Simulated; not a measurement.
# B2W: one candidate of a structure search, part 3 of 3

Aim: relax a trial structure of B2W and see where it ends.

DFT PBE, scalar-relativistic, plane waves, PAW.

### Step 4. Final relaxation

The end of the coarse run is made exact in the group found at a tolerance of 0.06 Å and reduced to its primitive cell.

Input file input.yaml:

```yaml
crystal:
  lattice:
    - [5.1310190723, 0.0, 0.0]
    - [0.0, 5.1310190723, 0.0]
    - [0.0, 0.0, 5.0675060901]
  atoms:
    - { symbol: B, position: [0.0, 0.3456233591, 0.0] }
    - { symbol: B, position: [0.0, 0.6543766409, 0.0] }
    - { symbol: B, position: [0.3456233591, 0.0, 0.5] }
    - { symbol: B, position: [0.6543766409, 0.0, 0.5] }
    - { symbol: W, position: [0.0, 0.0, 0.25] }
    - { symbol: W, position: [0.0, 0.0, 0.75] }
basis:
  ecutwfc: 420
kpoints:
  mp_grid: { grid: [8, 8, 8] }
hamiltonian:
  xc: pbe
scf:
  occupations: { method: gaussian, width: 0.1 }
output:
  forces: true
  stress: true
  eigenvalues: true
  write_density: true
  write_potential: true
  elf: true
  volumetric_format: npy
relax:
  adjacent_minimum: "off"
  f_tol: 0.01
  max_steps: 80
  cell: { stress_tol: 0.05 }
```

The run is started by

```
$ dft run input.yaml --threads 1 --pin off --max-ram 2560MiB --backend cpu --events-out ev --progress --plain --runs-dir out
```

What it wrote:

```text
Warning: RAYON_NUM_THREADS=1 ignored (pool sized by the plan → 1); use --threads N
Engine: dft, x86_64-unknown-linux-gnu
Pseudopotentials: kind: paw
Pseudopotential: B, paw, valence charge 3, recommended cutoff 420 eV (normal), B.paw
Pseudopotential: W, paw, valence charge 14, recommended cutoff 420 eV (normal), W.paw
Functional definition: PBE
  parameter kappa = 0.804
  parameter beta = 0.06672455060314922
  exchange = pbe_x(kappa = kappa, mu = beta*pi^2/3)
  correlation = pbe_c(beta = beta)
Crystal: 6 atoms, lattice volume = 133.414 Å³
Basis set: ecut = 420 eV, 2569 PW (Γ), exchange–correlation on 72×72×72 points (8 copies of the dense FFT grid, shifted against one another)
Bands: 26, of which v1, the nominal top of the filled ones, is band 20 counted from 1 (19 counted from 0)
Symmetry: 16 space group operations
Space group: P42/mmc (ITA 131), of the structure as read, at distance tolerance 5.1e-5 Å
k-points: 75 of 512
Non-local potential: B, projectors of the file, l = 0: 2, l = 1: 2, l = 2: 1
Non-local potential: W, projectors of the file, l = 0: 3, l = 1: 2, l = 2: 2, l = 3: 1
PAW form: soft (Blöchl's): semilocal exchange-correlation on the pseudo side does not see the compensation charge
PAW one-centre angular grid: B, 110 points (default); XC on 64 Gauss nodes
PAW one-centre angular grid: W, 590 points (default); XC on 64 Gauss nodes
Initial density: superposition of atomic densities (neutral atoms: chi_scale 0, normalization atom), corrected by the library's trained network
Initial wavefunctions: pseudopotential atomic-orbital guess
Functional: x = pbe(κ = 0.804, μ = 0.2195149727645171), c = pbe(β = 0.06672455060314922)
SCF iter   1: F=—  HF=-21384.003819 eV  |F-HF|=—  |Δ(HF+E_count)|=         —  Δρ=6.90e-3  dr2=9.52e-2  ethr=1.77e-3  ⟨swp⟩=6.1  Hψ=8888  notcnv=0
preconditioner: auto → LDOS  [metal: Δε(μ)=0.019 eV  Ē_g=5.067 eV  σ=0.100 eV  W_gap=0.11  n_scr=26 (ndim 8)  ℏωp=15.7 eV  f_vac=0.203  D(μ)=3.63/eV (n_scr^D=26)  β→1.0]
SCF iter   2: F=—  HF=-21383.997492 eV  |F-HF|=—  |Δ(HF+E_count)|=   6.33e-3  Δρ=1.82e-3  dr2=5.84e-3  ethr=2.38e-4  ⟨swp⟩=2.1  Hψ=3564  notcnv=0  defer=65
SCF iter   3: F=—  HF=-21383.998578 eV  |F-HF|=—  |Δ(HF+E_count)|=   1.09e-3  Δρ=4.55e-4  dr2=5.16e-4  ethr=1.46e-5  ⟨swp⟩=2.0  Hψ=2696  notcnv=0  defer=65
SCF iter   4: F=—  HF=-21383.998670 eV  |F-HF|=—  |Δ(HF+E_count)|=   9.16e-5  Δρ=1.04e-4  dr2=2.42e-5  ethr=1.29e-6  ⟨swp⟩=2.0  Hψ=2478  notcnv=0  defer=65
SCF iter   5: F=—  HF=-21383.998632 eV  |F-HF|=—  |Δ(HF+E_count)|=   3.80e-5  Δρ=2.18e-5  dr2=1.00e-6  ethr=6.05e-8  ⟨swp⟩=2.0  Hψ=2770  notcnv=0  defer=65
SCF iter   6: F=-21383.998632 eV  HF=-21383.998632 eV  |F-HF|=4.58e-9  |Δ(HF+E_count)|=   2.06e-7  Δρ=3.33e-6  dr2=2.29e-8  ethr=2.50e-10  ⟨swp⟩=14.1  Hψ=15526  notcnv=0
SCF 1 converged in 6 iterations: F = -21383.998632 eV  dr2 = 2.29e-8
relax step   1: F+E_penalty+E_count = -21383.99863199 eV  Δ(F+E_penalty+E_count) = +0.000e0 eV  max|allowed force component| = 6.870e-3 eV/Å  Δτ_max = 0.0000 Å  P = +0.060 GPa  Ω = 133.414 Å³  (6 SCF iters, dr2 threshold 1.00e-7 eV, accepted)
Crystal: 6 atoms, lattice volume = 133.526 Å³
Basis set: ecut = 420 eV, 2593 PW (Γ), exchange–correlation on 72×72×72 points (8 copies of the dense FFT grid, shifted against one another)
Initial density: handed on by an earlier stage of this run
Initial wavefunctions: those handed on with the density
iter 1 solved again at ethr=1.88e-5 eV; its pass at ethr=3.10e-3 eV (dr2=7.54e-3 eV) is discarded
SCF iter   1: F=—  HF=-21384.015484 eV  |F-HF|=—  |Δ(HF+E_count)|=         —  Δρ=2.05e-3  dr2=8.34e-3  ethr=1.88e-5  ⟨swp⟩=2.1  Hψ=11933  notcnv=0
preconditioner: auto → LDOS  [metal: Δε(μ)=0.018 eV  Ē_g=5.108 eV  σ=0.100 eV  W_gap=0.10  n_scr=26 (ndim 8)  ℏωp=15.7 eV  f_vac=0.197  D(μ)=3.43/eV (n_scr^D=26)  β→1.0]
SCF iter   2: F=—  HF=-21384.014247 eV  |F-HF|=—  |Δ(HF+E_count)|=   1.24e-3  Δρ=4.67e-4  dr2=3.87e-4  ethr=1.88e-5  ⟨swp⟩=2.0  Hψ=2695  notcnv=0
SCF iter   3: F=—  HF=-21384.014223 eV  |F-HF|=—  |Δ(HF+E_count)|=   2.47e-5  Δρ=1.30e-4  dr2=3.83e-5  ethr=9.68e-7  ⟨swp⟩=2.0  Hψ=2756  notcnv=0
SCF iter   4: F=—  HF=-21384.014225 eV  |F-HF|=—  |Δ(HF+E_count)|=   2.54e-6  Δρ=2.66e-5  dr2=1.39e-6  ethr=9.58e-8  ⟨swp⟩=2.1  Hψ=2631  notcnv=0
SCF iter   5: F=-21384.014225 eV  HF=-21384.014225 eV  |F-HF|=3.09e-9  |Δ(HF+E_count)|=   3.57e-8  Δρ=5.12e-6  dr2=3.55e-8  ethr=1.50e-9  ⟨swp⟩=12.2  Hψ=15802  notcnv=0
SCF 2 converged in 5 iterations: F = -21384.014225 eV  dr2 = 3.55e-8
relax step   2: F+E_penalty+E_count = -21384.01422520 eV  Δ(F+E_penalty+E_count) = -1.559e-2 eV  max|allowed force component| = 2.504e-2 eV/Å  Δτ_max = 0.0041 Å  P = +0.303 GPa  Ω = 133.526 Å³  energy of the carried Pulay correction = -8.358e-5 eV  (5 SCF iters, dr2 threshold 6.00e-7 eV, accepted)
Crystal: 6 atoms, lattice volume = 134.554 Å³
Basis set: ecut = 420 eV, 2641 PW (Γ), exchange–correlation on 72×72×72 points (8 copies of the dense FFT grid, shifted against one another)
iter 1 solved again at ethr=1.34e-5 eV; its pass at ethr=3.10e-3 eV (dr2=5.38e-3 eV) is discarded
SCF iter   1: F=—  HF=-21384.016428 eV  |F-HF|=—  |Δ(HF+E_count)|=         —  Δρ=1.51e-3  dr2=5.59e-3  ethr=1.34e-5  ⟨swp⟩=2.2  Hψ=10675  notcnv=0
preconditioner: auto → LDOS  [metal: Δε(μ)=0.003 eV  Ē_g=5.101 eV  σ=0.100 eV  W_gap=0.02  n_scr=26 (ndim 8)  ℏωp=15.7 eV  f_vac=0.200  D(μ)=3.40/eV (n_scr^D=26)  β→1.0]
SCF iter   2: F=—  HF=-21384.014968 eV  |F-HF|=—  |Δ(HF+E_count)|=   1.46e-3  Δρ=3.97e-4  dr2=2.08e-4  ethr=1.34e-5  ⟨swp⟩=2.0  Hψ=2861  notcnv=0
SCF iter   3: F=—  HF=-21384.014989 eV  |F-HF|=—  |Δ(HF+E_count)|=   2.11e-5  Δρ=1.15e-4  dr2=2.88e-5  ethr=5.19e-7  ⟨swp⟩=2.0  Hψ=2664  notcnv=0
SCF iter   4: F=—  HF=-21384.014991 eV  |F-HF|=—  |Δ(HF+E_count)|=   1.84e-6  Δρ=3.92e-5  dr2=3.47e-6  ethr=7.19e-8  ⟨swp⟩=2.2  Hψ=2599  notcnv=0
SCF iter   5: F=-21384.014990 eV  HF=-21384.014990 eV  |F-HF|=1.07e-7  |Δ(HF+E_count)|=   9.00e-7  Δρ=9.59e-6  dr2=1.98e-7  ethr=1.50e-9  ⟨swp⟩=12.1  Hψ=15925  notcnv=0
SCF 3 converged in 5 iterations: F = -21384.014990 eV  dr2 = 1.98e-7
relax step   3: F+E_penalty+E_count = -21384.01499003 eV  Δ(F+E_penalty+E_count) = -7.648e-4 eV  max|allowed force component| = 8.220e-2 eV/Å  Δτ_max = 0.0023 Å  P = -0.261 GPa  Ω = 134.554 Å³  energy of the carried Pulay correction = -6.109e-4 eV  (5 SCF iters, dr2 threshold 6.00e-7 eV, accepted)
Crystal: 6 atoms, lattice volume = 134.145 Å³
iter 1 solved again at ethr=1.07e-6 eV; its pass at ethr=3.10e-3 eV (dr2=4.28e-4 eV) is discarded
SCF iter   1: F=—  HF=-21384.015886 eV  |F-HF|=—  |Δ(HF+E_count)|=         —  Δρ=3.63e-4  dr2=3.95e-4  ethr=1.07e-6  ⟨swp⟩=3.1  Hψ=10855  notcnv=0
preconditioner: auto → LDOS  [metal: Δε(μ)=0.012 eV  Ē_g=5.118 eV  σ=0.100 eV  W_gap=0.07  n_scr=26 (ndim 8)  ℏωp=15.7 eV  f_vac=0.196  D(μ)=3.39/eV (n_scr^D=26)  β→1.0]
SCF iter   2: F=—  HF=-21384.015740 eV  |F-HF|=—  |Δ(HF+E_count)|=   1.47e-4  Δρ=1.61e-4  dr2=5.39e-5  ethr=9.89e-7  ⟨swp⟩=2.0  Hψ=2798  notcnv=0
SCF iter   3: F=—  HF=-21384.015739 eV  |F-HF|=—  |Δ(HF+E_count)|=   7.62e-7  Δρ=3.45e-5  dr2=2.82e-6  ethr=1.35e-7  ⟨swp⟩=2.0  Hψ=2657  notcnv=0
SCF iter   4: F=-21384.015739 eV  HF=-21384.015739 eV  |F-HF|=2.60e-8  |Δ(HF+E_count)|=   2.07e-7  Δρ=8.34e-6  dr2=1.16e-7  ethr=1.06e-9  ⟨swp⟩=11.9  Hψ=15721  notcnv=0
SCF 4 converged in 4 iterations: F = -21384.015739 eV  dr2 = 1.16e-7
relax step   4: F+E_penalty+E_count = -21384.01573914 eV  Δ(F+E_penalty+E_count) = -7.491e-4 eV  max|allowed force component| = 1.469e-2 eV/Å  Δτ_max = 0.0018 Å  P = +0.021 GPa  Ω = 134.145 Å³  energy of the carried Pulay correction = -4.050e-4 eV  (4 SCF iters, dr2 threshold 4.22e-7 eV, accepted)
Crystal: 6 atoms, lattice volume = 134.161 Å³
iter 1 solved again at ethr=7.91e-8 eV; its pass at ethr=3.10e-3 eV (dr2=3.16e-5 eV) is discarded
SCF iter   1: F=—  HF=-21384.015790 eV  |F-HF|=—  |Δ(HF+E_count)|=         —  Δρ=9.34e-5  dr2=3.30e-5  ethr=7.91e-8  ⟨swp⟩=2.3  Hψ=10392  notcnv=0
preconditioner: auto → LDOS  [metal: Δε(μ)=0.012 eV  Ē_g=5.116 eV  σ=0.100 eV  W_gap=0.07  n_scr=26 (ndim 8)  ℏωp=15.7 eV  f_vac=0.197  D(μ)=3.37/eV (n_scr^D=26)  β→1.0]
SCF iter   2: F=—  HF=-21384.015747 eV  |F-HF|=—  |Δ(HF+E_count)|=   4.36e-5  Δρ=3.97e-5  dr2=3.98e-6  ethr=7.91e-8  ⟨swp⟩=2.0  Hψ=2675  notcnv=0
SCF iter   3: F=—  HF=-21384.015744 eV  |F-HF|=—  |Δ(HF+E_count)|=   2.41e-6  Δρ=7.56e-6  dr2=8.01e-8  ethr=9.96e-9  ⟨swp⟩=2.0  Hψ=2728  notcnv=0
SCF iter   4: F=-21384.015744 eV  HF=-21384.015744 eV  |F-HF|=5.20e-10  |Δ(HF+E_count)|=   3.66e-9  Δρ=1.33e-6  dr2=1.44e-9  ethr=3.37e-11  ⟨swp⟩=9.4  Hψ=12925  notcnv=0
SCF 5 converged in 4 iterations: F = -21384.015744 eV  dr2 = 1.44e-9
relax step   5: F+E_penalty+E_count = -21384.01574447 eV  Δ(F+E_penalty+E_count) = -5.337e-6 eV  max|allowed force component| = 4.504e-5 eV/Å  Δτ_max = 0.0002 Å  P = +0.002 GPa  Ω = 134.161 Å³  energy of the carried Pulay correction = -4.125e-4 eV  (4 SCF iters, dr2 threshold 1.35e-8 eV, accepted)
Initial wavefunctions: pseudopotential atomic-orbital guess (no wavefunctions were taken with the density)
iter 1 solved again at ethr=2.03e-7 eV; its pass at ethr=3.10e-3 eV (dr2=8.14e-5 eV) is discarded
SCF iter   1: F=—  HF=-21384.015965 eV  |F-HF|=—  |Δ(HF+E_count)|=         —  Δρ=7.71e-5  dr2=3.99e-7  ethr=2.03e-7  ⟨swp⟩=3.5  Hψ=14470  notcnv=0
SCF iter   2: F=—  HF=-21384.016309 eV  |F-HF|=—  |Δ(HF+E_count)|=   3.45e-4  Δρ=3.77e-6  dr2=1.05e-8  ethr=9.98e-10  ⟨swp⟩=3.7  Hψ=4250  notcnv=0
SCF iter   3: F=—  HF=-21384.016309 eV  |F-HF|=—  |Δ(HF+E_count)|=   3.56e-8  Δρ=1.04e-6  dr2=1.28e-9  ethr=2.63e-11  ⟨swp⟩=2.0  Hψ=3468  notcnv=0
SCF iter   4: F=-21384.016309 eV  HF=-21384.016309 eV  |F-HF|=8.73e-11  |Δ(HF+E_count)|=  3.75e-10  Δρ=1.93e-7  dr2=1.90e-11  ethr=1.00e-12  ⟨swp⟩=7.2  Hψ=11983  notcnv=0
SCF 6 converged in 4 iterations: F = -21384.016309 eV  dr2 = 1.90e-11
relax step   6: F+E_penalty+E_count = -21384.01630948 eV  Δ(F+E_penalty+E_count) = -5.650e-4 eV  max|allowed force component| = 3.989e-4 eV/Å  Δτ_max = 0.0000 Å  P = +0.007 GPa  Ω = 134.161 Å³  stress off target by 1.27e-2 GPa  SCF on the basis re-selected at this cell (its energy is not comparable with the rows above)  (4 SCF iters)
basis re-selected at this cell: Δ(F+E_penalty+E_count) = -5.650e-4 eV, ΔP = +0.005 GPa vs the last step (what re-selecting the basis moved, of the pressure what is left beyond the Pulay correction that the steps carried, after the strain that the cell walked since its last selection, with what the two solves' SCF thresholds leave and, on support functions, any second-order correction that the steps lacked; it is no measure of the basis error at this ecutwfc). This SCF's stress stands 1.27e-2 GPa from its target on what of the cell is left free (relax.cell.stress_tol is 5.00e-2 GPa) and its largest allowed force component is 3.99e-4 eV/Å (relax.f_tol is 1.00e-2 eV/Å): within both
SCF converged after 4 iterations
Free energy (F): -21384.016309 eV
Harris-Foulkes:  -21384.016309 eV  (|F-HF|=8.73e-11)
Internal energy: -21383.999448 eV  (E = F + TS)
E sigma→0 (E₀):  -21384.007879 eV
Entropy (-TS):   -0.016862 eV (-2.810 meV/atom)
Fermi energy:    4.015361 eV
--- Per-component energies (eV) ---
  E_band       = -660.536368
  E_kinetic    = 1071.632821
  E_local      = -4180.468268  (includes V_loc(G=0)·N_el)
  E_nonlocal   = 59.459478
  E_hartree    = 1631.800523
  E_xc         = -649.972699
  E_vxc        = -613.286940  (∫ρ·V_xc dr)
  E_paw        = -17440.427499  (= ΣΔE_a)
  E_vpaw       = -261.474304  (= ΣTr[D̂ρ^β])
  E_aug_tail   = -0.000126  (compensation charges beyond the density's cutoff)
  E_ewald      = -1876.023678
  E_smearing   = -0.016862  (= −TS)
  E_closure    = -0.000000  (closes the sum)
  Σ components = -21384.016309   (vs F -21384.016309, Δ=0.00e0)
--- Forces (eV/Å), atoms counted from 1 ---
  atom   1  B      0.00000000    -0.00039893     0.00000000
  atom   2  B      0.00000000     0.00039893     0.00000000
  atom   3  B     -0.00039893     0.00000000     0.00000000
  atom   4  B      0.00039893     0.00000000     0.00000000
  atom   5  W      0.00000000     0.00000000     0.00000000
  atom   6  W      0.00000000     0.00000000    -0.00000000
  max |Σ_I F_I| component: 1.08e-19 eV/Å
--- Stress (GPa, compression-positive) ---
        0.012667       0.000000       0.000000
        0.000000       0.012667       0.000000
        0.000000       0.000000      -0.005137
  P = ⅓ Tr σ = 0.0067 GPa (0.067 kbar)
--- Band table (eV; the first three rows and the last of 75) ---
  k-point 0: bands = ["-69.3053", "-69.1190", "-34.6659", "-33.6199", "-33.6199", "-33.3587", "-33.3587", "-32.6384", "-4.3811", "-2.8990", "-1.1530", "-1.1530", "-0.9752", "1.6243", "2.3150", "2.5049", "2.7997", "3.0708", "3.0708", "3.1512", "5.5762", "5.7429", "6.6662", "6.6662", "7.2421", "7.2421"]
  k-point 1: bands = ["-69.2983", "-69.1261", "-34.5962", "-33.6103", "-33.6103", "-33.3688", "-33.3688", "-32.7244", "-4.2891", "-2.9264", "-1.0821", "-1.0821", "-0.7865", "1.5242", "2.1608", "2.4857", "2.8688", "3.0325", "3.0325", "3.2954", "5.3845", "5.8255", "6.3601", "6.3601", "7.5079", "7.5079"]
  k-point 2: bands = ["-69.2783", "-69.1466", "-34.3949", "-33.5829", "-33.5829", "-33.3975", "-33.3975", "-32.9651", "-4.0497", "-3.0173", "-0.8968", "-0.8968", "-0.2465", "1.3212", "1.8729", "2.3929", "2.9142", "2.9142", "3.0737", "3.6019", "4.9239", "5.8583", "5.9323", "5.9323", "7.8681", "7.8681"]
  k-point 74: bands = ["-69.2127", "-69.2127", "-33.7075", "-33.7075", "-33.5034", "-33.5034", "-33.4795", "-33.4795", "-3.0349", "-3.0349", "-0.9816", "-0.9816", "1.2460", "1.2460", "2.5743", "2.5743", "2.9925", "2.9925", "2.9995", "2.9995", "3.5627", "3.5627", "4.2208", "4.2208", "7.3878", "7.3878"]
--- Relaxed structure (5 steps of the walk, 5 accepted, 1 SCFs on fresh bases) ---
  F+E_penalty+E_count = -21384.01630948 eV   max|allowed force component| = 3.989e-4 eV/Å   (the final SCF, on the basis selected at the relaxed cell)
  cell:  # Å, volume = 134.1606 Å³
    - [5.188266608857524, -4.321153218158781e-34, 0.0]
    - [-4.321153218158781e-34, 5.188266608857524, 0.0]
    - [0.0, 0.0, 4.9840261499762475]
  atoms:
    - { symbol: B, position: [-1.4086898492070446e-20, 0.3465675204735946, 3.167123219561883e-36] }
    - { symbol: B, position: [-1.4086898492070467e-20, 0.6534324795264055, 3.167123219561883e-36] }
    - { symbol: B, position: [0.3465675204735946, -1.408689849207034e-20, 0.5] }
    - { symbol: B, position: [0.6534324795264055, -1.4086898492070304e-20, 0.5] }
    - { symbol: W, position: [-1.4086898492070307e-20, -1.4086898492070334e-20, 0.25] }
    - { symbol: W, position: [-1.4086898492070325e-20, -1.4086898492070322e-20, 0.75] }
```

Wall time 1.8 min (1 thread of Intel Xeon Platinum 8259CL at 2.50GHz (Skylake/Cascade Lake), shared host); peak memory 0.57 GiB.

Relaxation path:

| step | E - E(step 1) (eV/cell) | largest force component (eV/Å) | pressure (GPa) | volume (Å³) |
| --- | --- | --- | --- | --- |
| 1 | 0.0000 | 0.0069 | 0.06 | 133.41 |
| 2 | -0.0156 | 0.0250 | 0.30 | 133.53 |
| 3 | -0.0164 | 0.0822 | -0.26 | 134.55 |
| 4 | -0.0171 | 0.0147 | 0.02 | 134.14 |
| 5 | -0.0171 | 0.0000 | 0.00 | 134.16 |
| 6 | -0.0177 | 0.0004 | 0.01 | 134.16 |

Step 1 is the start. Step 6 repeats the geometry before it on a plane-wave basis chosen anew for that cell, so its energy need not be comparable with the rows above.

|  | before | after | change |
| --- | --- | --- | --- |
| a (Å) | 5.131 | 5.188 | +1.1 % |
| b (Å) | 5.131 | 5.188 | +1.1 % |
| c (Å) | 5.068 | 4.984 | -1.6 % |
| volume (Å³/atom) | 22.24 | 22.36 | +0.6 % |
| shortest distance (Å) | 1.584 | 1.592 | +0.5 % |
| space group (0.01 Å) | P4_2/mmc | P4_2/mmc | same |

Forces and stress were held to the start's 16 operations: a distortion of lower symmetry was not tested.

Density in a lattice plane of the grid's cell (edges 5.19 and 4.98 Å, at 1.000 of the third edge), which holds B and W.

Ten even steps from ' ' (0.01 e/Å³) to '@' (5.31 e/Å³):
```
......                                      ....
====::..                                  ..::==
%%%%++--..                              ..--++%%
@@@@@@++::                              ::++@@@@
##%%@@**::..                          ..::**@@%%
@@@@%%++::..                          ..::++%%@@
%%##++--......                      ......--++##
==--::......................................::--
................  ..............  ..............
................    ..::::::..    ..............
................  ..............  ..............
==--::......................................::--
%%##++--......                      ......--++##
@@@@%%++::..                          ..::++%%@@
##%%@@**::..                          ..::**@@%%
@@@@@@++::                              ::++@@@@
%%%%++--..                              ..--++%%
====::..                                  ..::==
......                                      ....
....                                          ..
```
Columns run along the first of these edges and rows up along the second, over one cell in 24 and 20 even steps from the bottom left corner. Atoms in the plane (fractional): B at (0.35, 0.50), B at (0.65, 0.50), W at (1.00, 0.25), W at (1.00, 0.75).

ELF in the same plane.

Ten even steps from '0' (0.01) to '9' (0.96):
```
332222111000000011122223
654311111000000011111345
677531111110001111113577
247742233222222233224774
026753455444444455435762
246644566666766666544664
666435776678887667753466
654347863479997436874345
333468730169996103786433
333478620069996002687433
333468730169996103786433
654347863479997436874345
666435776678887667753466
246644566666766666544664
026753455444444455435762
247742233222222233224774
677531111110001111113577
654311111000000011111345
332222111000000011122223
333322211000000011222333
```
Columns run along the first of these edges and rows up along the second, over one cell in 24 and 20 even steps from the bottom left corner. Atoms in the plane (fractional): B at (0.35, 0.50), B at (0.65, 0.50), W at (1.00, 0.25), W at (1.00, 0.75).

Both are smooth fields of the valence electrons: close to the nuclei they are not physical.

The highest ELF values outside the cores: 0.96 on the B–B line, 0.8 Å from B; 0.82 beside B, off the lines to its neighbours, 0.7 Å from B.

### Step 5. Changing settings: structure, ecutwfc 500 eV

Input file input.yaml:

```yaml
crystal:
  lattice:
    - [5.1882666089, 0.0, 0.0]
    - [0.0, 5.1882666089, 0.0]
    - [0.0, 0.0, 4.98402615]
  atoms:
    - { symbol: B, position: [0.0, 0.3465675205, 0.0] }
    - { symbol: B, position: [0.0, 0.6534324795, 0.0] }
    - { symbol: B, position: [0.3465675205, 0.0, 0.5] }
    - { symbol: B, position: [0.6534324795, 0.0, 0.5] }
    - { symbol: W, position: [0.0, 0.0, 0.25] }
    - { symbol: W, position: [0.0, 0.0, 0.75] }
basis:
  ecutwfc: "500 eV"
kpoints:
  mp_grid: { grid: [8, 8, 8] }
hamiltonian:
  xc: pbe
scf:
  occupations: { method: gaussian, width: 0.1 }
output:
  forces: true
  eigenvalues: true
  stress: true
```

The run is started by

```
$ dft run input.yaml --threads 1 --pin off --max-ram 2560MiB --backend cpu --events-out ev --progress --plain --runs-dir out
```

What it wrote, shortened:

```text
Warning: RAYON_NUM_THREADS=1 ignored (pool sized by the plan → 1); use --threads N
[...]
Pseudopotentials: kind: paw
Pseudopotential: B, paw, valence charge 3, recommended cutoff 420 eV (normal), B.paw
Pseudopotential: W, paw, valence charge 14, recommended cutoff 420 eV (normal), W.paw
Functional definition: PBE
[...]
Crystal: 6 atoms, lattice volume = 134.161 Å³
[...]
  atom   3  B     -0.00145359     0.00000000     0.00000000
  atom   4  B      0.00145359     0.00000000     0.00000000
  atom   5  W      0.00000000     0.00000000     0.00000000
  atom   6  W      0.00000000     0.00000000     0.00000000
[...]
--- Stress (GPa, compression-positive) ---
        0.009891       0.000000       0.000000
        0.000000       0.009891       0.000000
        0.000000       0.000000      -0.012053
  P = ⅓ Tr σ = 0.0026 GPa (0.026 kbar)
--- Band table (eV; the first three rows and the last of 75) ---
[... band rows left out ...]
[...]
```

It took 18 s on 1 thread of Intel Xeon Platinum 8259CL at 2.50GHz (Skylake/Cascade Lake), shared host; peak memory 0.57 GiB.

```csv
run,ending,energy change,pressure (GPa),gap (eV),force (eV/Å),cycles,time
step 4,converged,0,0.0,0.00,0.00,-,1.8 min
variant,converged,-1.2 meV/atom,0.0,0.00,0.00,6,18 s
```

Changing the cutoff moves the energy by -1.2 meV/atom. More plane waves (500 against 420 eV) lower the energy, so the reference carries about that much basis error.

### Step 6. Results

This closing draws on all 3 parts. Changes of volume or cell count from the first structure of part 1.

| quantity | value |
| --- | --- |
| symmetry at the end (tolerance 0.05 Å) | space group P4_2/mmc (No. 131) |
| conventional cell | a = 5.188 Å, b = 5.188 Å, c = 4.984 Å, α = 90.00°, β = 90.00°, γ = 90.00° |
| volume | 22.36 Å³/atom |
| energy over the elements | +1.55 eV/atom |
| gap on the mesh | none (metal) |

**Reading.** The symmetry goes from space group Pmmm (No. 47) to space group P4_2/mmc (No. 131), and the volume per atom grows by 79.1 % from the first guess. With a positive formation energy it can't be a ground state. No finished test with a distortion of lower symmetry is shown, so the end may be a saddle point. The runs treat W without spin-orbit coupling. Where forces pass 15 eV/Å atoms stand far too close, the PAW spheres overlap strongly and those numbers are rough.
